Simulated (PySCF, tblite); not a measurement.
# C₆H₇F₃OS: geometry, infrared bands and NMR shifts

Aim: predict the infrared bands and NMR shifts of C₆H₇F₃OS (`O=C1CCSC[C@@H]1C(F)(F)F`).

Computed with tblite 0.8.0 and PySCF 2.14.0, with density-fitted response routines of our own, on a single molecule in the gas phase. Atoms count from 0, in the outputs and in this text.

### Step 1. Starting geometry

18 atoms, charge 0, multiplicity 1; geometry from: force field or distance geometry start.

Bonds of the start (Å): O0–C1 1.21, C1–C2 1.53, C2–C3 1.50, C3–S4 1.84, S4–C5 1.83, C5–C6 1.52, C6–C7 1.50, C7–F8 1.34, C7–F9 1.37, C7–F10 1.36, C6–C1 1.51, C2–H11 1.09, C2–H12 1.08, C3–H13 1.10, C3–H14 1.09, C5–H15 1.08, C5–H16 1.09, C6–H17 1.10.

### Step 2. Geometry optimisation with GFN2-xTB

The job: settings as JSON, then the geometry in Å.

```
{"job": {"kind": "relax", "xc": "GFN2-xTB", "basis": "xTB"}, "charge": 0, "multiplicity": 1}
O     -0.072600     1.173200    -1.811900
C      0.213700     0.769000    -0.702600
C      1.677200     0.718800    -0.256300
C      2.088200    -0.690400     0.054500
S      1.089000    -1.383700     1.429200
C     -0.567200    -1.140000     0.683800
C     -0.799900     0.322600     0.324500
C     -2.192100     0.494900    -0.205200
F     -2.470200     1.772300    -0.509900
F     -3.101000     0.114800     0.742100
F     -2.438700    -0.276400    -1.295700
H      1.797700     1.392900     0.596100
H      2.281300     1.112100    -1.066800
H      1.983300    -1.350500    -0.813000
H      3.137400    -0.710100     0.366600
H     -0.642800    -1.788500    -0.180100
H     -1.298400    -1.481200     1.421900
H     -0.693600     0.956400     1.211100
```

On the command line:

```sh
$ OMP_NUM_THREADS=1 python probes_run.py task.json out
```

This one command runs all jobs of the session in turn.

Log:

```text
step      E/eV     max force
  0   -1032.09181    1.826
  1   -1032.14397    1.812
  2   -1032.16693    0.621
  3   -1032.17616    0.329
  4   -1032.18476    0.174
  5   -1032.18821    0.170
  6   -1032.19073    0.114
  7   -1032.19259    0.084
  8   -1032.19373    0.076
  9   -1032.19428    0.059
 10   -1032.19465    0.043
 11   -1032.19501    0.054
 12   -1032.19536    0.066
 13   -1032.19572    0.062
 14   -1032.19615    0.053
 15   -1032.19668    0.055
 16   -1032.19725    0.057
 17   -1032.19775    0.064
 18   -1032.19807    0.046
 19   -1032.19826    0.032
 20   -1032.19838    0.022
 21   -1032.19845    0.022
 22   -1032.19850    0.018
 23   -1032.19854    0.014
 24   -1032.19858    0.016
 25   -1032.19861    0.014
 26   -1032.19863    0.012
 27   -1032.19866    0.011
 28   -1032.19869    0.013
 29   -1032.19871    0.010
```

The steps of the relaxation:

| step | energy from step 0 (eV) | largest force (eV/Å) |
| --- | --- | --- |
| 0 | 0.0000 | 1.8259 |
| 1 | -0.0522 | 1.8116 |
| 2 | -0.0751 | 0.6207 |
| 3 | -0.0844 | 0.3292 |
| 4 | -0.0930 | 0.1744 |
| 5 | -0.0964 | 0.1701 |
| 6 | -0.0989 | 0.1139 |
| 7 | -0.1008 | 0.0845 |
| 8 | -0.1019 | 0.0761 |
| 9 | -0.1025 | 0.0586 |
| 10 | -0.1028 | 0.0428 |
| 11 | -0.1032 | 0.0536 |
| 12 | -0.1036 | 0.0662 |
| 13 | -0.1039 | 0.0618 |
| 14 | -0.1043 | 0.0528 |
| 15 | -0.1049 | 0.0546 |
| 16 | -0.1054 | 0.0573 |
| 17 | -0.1059 | 0.0643 |
| 18 | -0.1063 | 0.0457 |
| 19 | -0.1064 | 0.0315 |
| 20 | -0.1066 | 0.0221 |
| 21 | -0.1066 | 0.0220 |
| 22 | -0.1067 | 0.0181 |
| 23 | -0.1067 | 0.0140 |
| 24 | -0.1068 | 0.0161 |
| 25 | -0.1068 | 0.0142 |
| 26 | -0.1068 | 0.0121 |
| 27 | -0.1069 | 0.0110 |
| 28 | -0.1069 | 0.0127 |
| 29 | -0.1069 | 0.0100 |

Distances of close pairs at the start and the end, largest changes first:

| bond | before (Å) | after (Å) | change (Å) |
| --- | --- | --- | --- |
| C6–C7 | 1.499 | 1.528 | +0.028 |
| C2–C3 | 1.500 | 1.528 | +0.028 |
| C7–F10 | 1.358 | 1.335 | -0.024 |
| C1–C6 | 1.510 | 1.532 | +0.022 |
| C1–C2 | 1.531 | 1.510 | -0.021 |
| S4–C5 | 1.832 | 1.812 | -0.020 |
| C7–F9 | 1.367 | 1.347 | -0.020 |
| C3–S4 | 1.835 | 1.816 | -0.019 |

The end geometry stands in the next job.

### Step 3. Infrared spectrum with GFN2-xTB

The job: settings as JSON, then the geometry in Å.

```
{"job": {"kind": "ir", "xc": "GFN2-xTB", "basis": "xTB"}, "charge": 0, "multiplicity": 1}
O     -0.085125     1.134878    -1.842907
C      0.234582     0.795571    -0.739025
C      1.666675     0.737914    -0.263445
C      2.068492    -0.699144     0.065863
S      1.092033    -1.343188     1.455246
C     -0.530632    -1.142084     0.674237
C     -0.777589     0.328090     0.312048
C     -2.208405     0.492710    -0.196859
F     -2.497403     1.759299    -0.503686
F     -3.095100     0.122542     0.747453
F     -2.470761    -0.257558    -1.269058
H      1.781928     1.357501     0.627827
H      2.309697     1.126920    -1.055152
H      1.922374    -1.355011    -0.792890
H      3.110023    -0.744476     0.378341
H     -0.577575    -1.769866    -0.217326
H     -1.269625    -1.486134     1.397734
H     -0.682348     0.948355     1.209943
```

Log:

```text
mode    cm-1     km/mol
  1      58.0      1.51
  2      67.1      0.28
  3     110.9      6.08
  4     140.4      3.17
  5     199.1      2.68
  6     236.9      3.65
  7     251.7      3.37
  8     313.4      0.80
  9     322.7      1.53
 10     373.7      8.87
 11     414.8      2.31
 12     470.1     10.52
 13     501.6      9.14
 14     539.8     27.41
 15     641.2     18.31
 16     676.1      5.79
 17     700.1      3.31
 18     761.5      9.67
 19     782.1      3.63
 20     832.2     17.29
 21     866.6     13.11
 22     930.7      2.93
 23     986.9     40.67
 24    1012.7     31.76
 25    1042.0    103.19
 26    1052.0     24.82
 27    1072.7    135.93
 28    1085.7     87.00
 29    1103.5     85.33
 30    1138.4     30.96
 31    1178.4    184.91
 32    1190.9     18.69
 33    1222.3     35.61
 34    1240.3      1.74
 35    1255.6     59.71
 36    1282.2     42.36
 37    1290.2     63.60
 38    1434.3      2.29
 39    1440.5     11.73
 40    1445.3      5.48
 41    1793.1    372.19
 42    2948.0      3.08
 43    2976.6      8.22
 44    2978.1      0.88
 45    2989.8     14.82
 46    2996.5      8.16
 47    3008.1      2.28
 48    3019.3      4.91
```

Which atoms move in the most intense modes:

| cm⁻¹ | km/mol | atoms |
| --- | --- | --- |
| 1042 | 103.2 | C7 35 % |
| 1073 | 135.9 | C7 35 %, F8 13 %, H15 11 %, C6 11 % |
| 1086 | 87.0 | C7 28 %, H11 24 % |
| 1104 | 85.3 | C1 17 %, C7 17 %, H14 13 %, C2 12 % |
| 1178 | 184.9 | C7 50 %, H17 11 % |
| 1256 | 59.7 | H13 23 %, H17 16 %, H15 13 %, H14 13 % |
| 1290 | 63.6 | C2 21 %, H12 18 %, H11 15 % |
| 1793 | 372.2 | C1 61 %, O0 38 % |

### Step 4. NMR shieldings: PBE0/pcSseg-1

Same as in step 3 but for these lines:

```diff
@@ -1,2 +1,2 @@
-{"job": {"kind": "ir", "xc": "GFN2-xTB", "basis": "xTB"}, "charge": 0, "multiplicity": 1}
+{"job": {"kind": "nmr", "xc": "PBE0", "basis": "pcSseg-1"}, "charge": 0, "multiplicity": 1}
 O     -0.085125     1.134878    -1.842907
```

Level: GIAO PBE0/pcSseg-1 NMR shielding, non-relativistic, gas phase.

Log:

```text
coarse grid: 16824 points
cycle   1  E = -1004.6293520803  dE =  1.891e+00  |g| = 1.142e+00  |ddm| = 3.970e+00
cycle   2  E = -1004.0997513856  dE =  5.296e-01  |g| = 2.084e+00  |ddm| = 2.759e+00
cycle   3  E = -1004.8505774460  dE = -7.508e-01  |g| = 2.840e-01  |ddm| = 2.166e+00
cycle   4  E = -1004.8649823237  dE = -1.440e-02  |g| = 9.992e-02  |ddm| = 2.681e-01
cycle   5  E = -1004.8666278767  dE = -1.646e-03  |g| = 2.155e-02  |ddm| = 8.640e-02
cycle   6  E = -1004.8667168307  dE = -8.895e-05  |g| = 6.004e-03  |ddm| = 2.120e-02
cycle   7  E = -1004.8667235858  dE = -6.755e-06  |g| = 1.483e-03  |ddm| = 6.714e-03
final grid: 162624 points
cycle   8  E = -1004.9665112581  dE = -4.425e-05  |g| = 1.509e-02  |ddm| = 3.706e-02
cycle   9  E = -1004.9663950659  dE =  1.162e-04  |g| = 2.883e-02  |ddm| = 3.456e-02
cycle  10  E = -1004.9665558317  dE = -1.608e-04  |g| = 2.782e-03  |ddm| = 2.417e-02
cycle  11  E = -1004.9665573289  dE = -1.497e-06  |g| = 4.024e-04  |ddm| = 2.475e-03
cycle  12  E = -1004.9665573597  dE = -3.073e-08  |g| = 1.200e-04  |ddm| = 5.596e-04
cycle  13  E = -1004.9665573620  dE = -2.278e-09  |g| = 3.967e-05  |ddm| = 1.179e-04
cycle  14  E = -1004.9665573623  dE = -3.222e-10  |g| = 9.055e-06  |ddm| = 4.711e-05
converged SCF energy = -1004.9665573623

GIAO shielding tensors (ppm)
atom      isotropic    diamagn.    paramagn.     s11        s22        s33       span
  0 O     -344.730     398.631    -743.361   -955.092   -421.072    341.975   1297.067
  1 C      -19.428     248.056    -267.484   -111.179    -50.434    103.328    214.507
  2 C      137.620     250.882    -113.262    129.134    132.800    150.926     21.791
  3 C      147.348     249.791    -102.443    128.815    147.035    166.196     37.381
  4 S      499.154    1054.636    -555.482    375.745    490.335    631.381    255.636
  5 C      148.133     248.501    -100.368    128.342    149.239    166.818     38.476
  6 C      125.187     254.321    -129.134    108.448    122.220    144.892     36.444
  7 C       53.708     243.236    -189.528     50.934     53.493     56.697      5.763
  8 F      253.993     471.975    -217.983    174.700    252.273    335.005    160.305
  9 F      256.907     472.143    -215.236    170.977    250.757    348.986    178.010
 10 F      263.805     474.394    -210.589    184.903    271.256    335.255    150.353
 11 H       29.132      29.838      -0.706     26.503     27.593     33.300      6.797
 12 H       29.053      29.597      -0.544     25.022     27.259     34.878      9.855
 13 H       28.784      29.657      -0.873     23.771     27.582     34.999     11.228
 14 H       28.866      28.607       0.259     23.103     26.702     36.794     13.691
 15 H       28.764      30.273      -1.509     22.673     29.658     33.962     11.289
 16 H       28.543      29.746      -1.204     22.057     28.828     34.743     12.686
 17 H       28.642      31.396      -2.754     24.484     29.955     31.489      7.005
```

It took 82 s on 1 thread of Arm Neoverse N1, shared host; peak memory 1.1 GiB.

The references, computed at this level on geometries of the same kind, shield at (ppm): 1H TMS 31.72, 13C TMS 186.9, 19F CFCl3 170.9, 17O H2O 336.1, 33S CS2 504. Their shielding less the atom's gives the shift. The references are single molecules in the gas phase, so shifts against H2O, NH3 or PH3 are not on the usual liquid scales. Atoms listed in one row are averaged.

| atoms | environment | σ (ppm) | δ (ppm) | δ scaled to CDCl3 |
| --- | --- | --- | --- | --- |
| C1 | ketone carbonyl carbon | -19.4 | 206.4 | 199.5 |
| C7 | CF3 carbon | 53.7 | 133.2 | 128.1 |
| C6 | sp3 CH α to a carbonyl | 125.2 | 61.7 | 58.3 |
| C2 | sp3 CH2 α to a carbonyl | 137.6 | 49.3 | 46.2 |
| C3 | sp3 CH2 bonded to S | 147.3 | 39.6 | 32.3 |
| C5 | sp3 CH2 bonded to S | 148.1 | 38.8 | 31.5 |
| H16 | hydrogen on an sp3 CH2 bonded to S | 28.54 | 3.17 | 3.10 |
| H17 | hydrogen on an sp3 CH α to a carbonyl | 28.64 | 3.07 | 3.00 |
| H15 | hydrogen on an sp3 CH2 bonded to S | 28.76 | 2.95 | 2.89 |
| H13 | hydrogen on an sp3 CH2 bonded to S | 28.78 | 2.93 | 2.87 |
| H14 | hydrogen on an sp3 CH2 bonded to S | 28.87 | 2.85 | 2.79 |
| H12 | hydrogen on an sp3 CH2 α to a carbonyl | 29.05 | 2.66 | 2.62 |
| H11 | hydrogen on an sp3 CH2 α to a carbonyl | 29.13 | 2.59 | 2.54 |
| O0 | ketone oxygen | -344.7 | 680.8 | – |
| S4 | sulfide sulfur | 499 | 5 | – |
| F8, F9, F10 | fluorine of a CF3 group | 258.2 | -87.3 | – |

The scaled column applies a straight-line fit of computed shieldings to shifts measured in CDCl3, with any fitted terms for Cl, Br or S neighbours, and one for carbons that bear F (root-mean-square error 0.16 ppm for H, 1.9 ppm for C).

The run also stored atomic charges by several schemes (e):

| atoms | Mulliken | IAO | Hirshfeld | ESP fit |
| --- | --- | --- | --- | --- |
| O0 | -0.32 | -0.38 | -0.22 | -0.42 |
| C1 | 0.26 | 0.39 | 0.17 | 0.38 |
| C2 | -0.17 | -0.32 | -0.08 | 0.02 |
| C3 | -0.34 | -0.34 | -0.07 | -0.24 |
| S4 | 0.02 | 0.09 | 0.01 | -0.18 |
| C5 | -0.29 | -0.35 | -0.08 | -0.37 |
| C6 | -0.44 | -0.22 | -0.07 | 0.06 |
| C7 | 0.90 | 0.81 | 0.26 | 0.46 |
| F8, F9, F10 | -0.27 | -0.28 | -0.09 | -0.18 |

Mayer bond orders: O0–C1 2.08, C1–C2 1.00, C2–C3 1.00, C3–S4 1.00, S4–C5 1.01, C5–C6 0.95, C6–C7 0.99, C7–F8 1.01, C7–F9 0.98, C7–F10 1.00, C6–C1 0.85.

Ring of atoms C1, C2, C3, S4, C5, C6: NICS(0) -2.2, NICS(1) -2.1, NICS(1)zz 3.0 ppm.

### Step 5. Summary of results

| quantity | value |
| --- | --- |
| strongest single infrared mode (GFN2-xTB) | 1793 cm⁻¹, 372 km/mol |
| zero-point energy (GFN2-xTB) | 77.7 kcal/mol |
| 13C shifts against TMS (PBE0/pcSseg-1) | 206.4, 133.2, 61.7, 49.3, 39.6, 38.8 ppm |
| 1H shifts against TMS (PBE0/pcSseg-1) | 3.17, 3.07, 2.95, 2.93, 2.85, 2.66, 2.59 ppm |
| 17O shifts against H2O (PBE0/pcSseg-1) | 680.8 ppm |
| 33S shifts against CS2 (PBE0/pcSseg-1) | 5 ppm |
| 19F shifts against CFCl3 (PBE0/pcSseg-1) | -87.3 ppm |

What this shows: The optimisation took 29 steps and gained 0.107 eV; among the bonded pairs, C6–C7 (with another pair as far) changed most, from 1.499 to 1.528 Å. No mode is imaginary among the 48: a minimum at this level. The strongest single mode, at 1793 cm⁻¹, moves mainly C1 and O0. GFN2-xTB is a fitted tight-binding method: band positions and strengths are rough. Its intensities can rank the bands wrongly. C1 (ketone carbonyl carbon) lies farthest downfield among carbon, at 206.4 ppm; the double bond to the heteroatom, with no lone-pair donor beside it, deshields it most. At PBE0/pcSseg-1: Shielding is most anisotropic at O0 (span 1297 ppm, paramagnetic term -743 ppm).
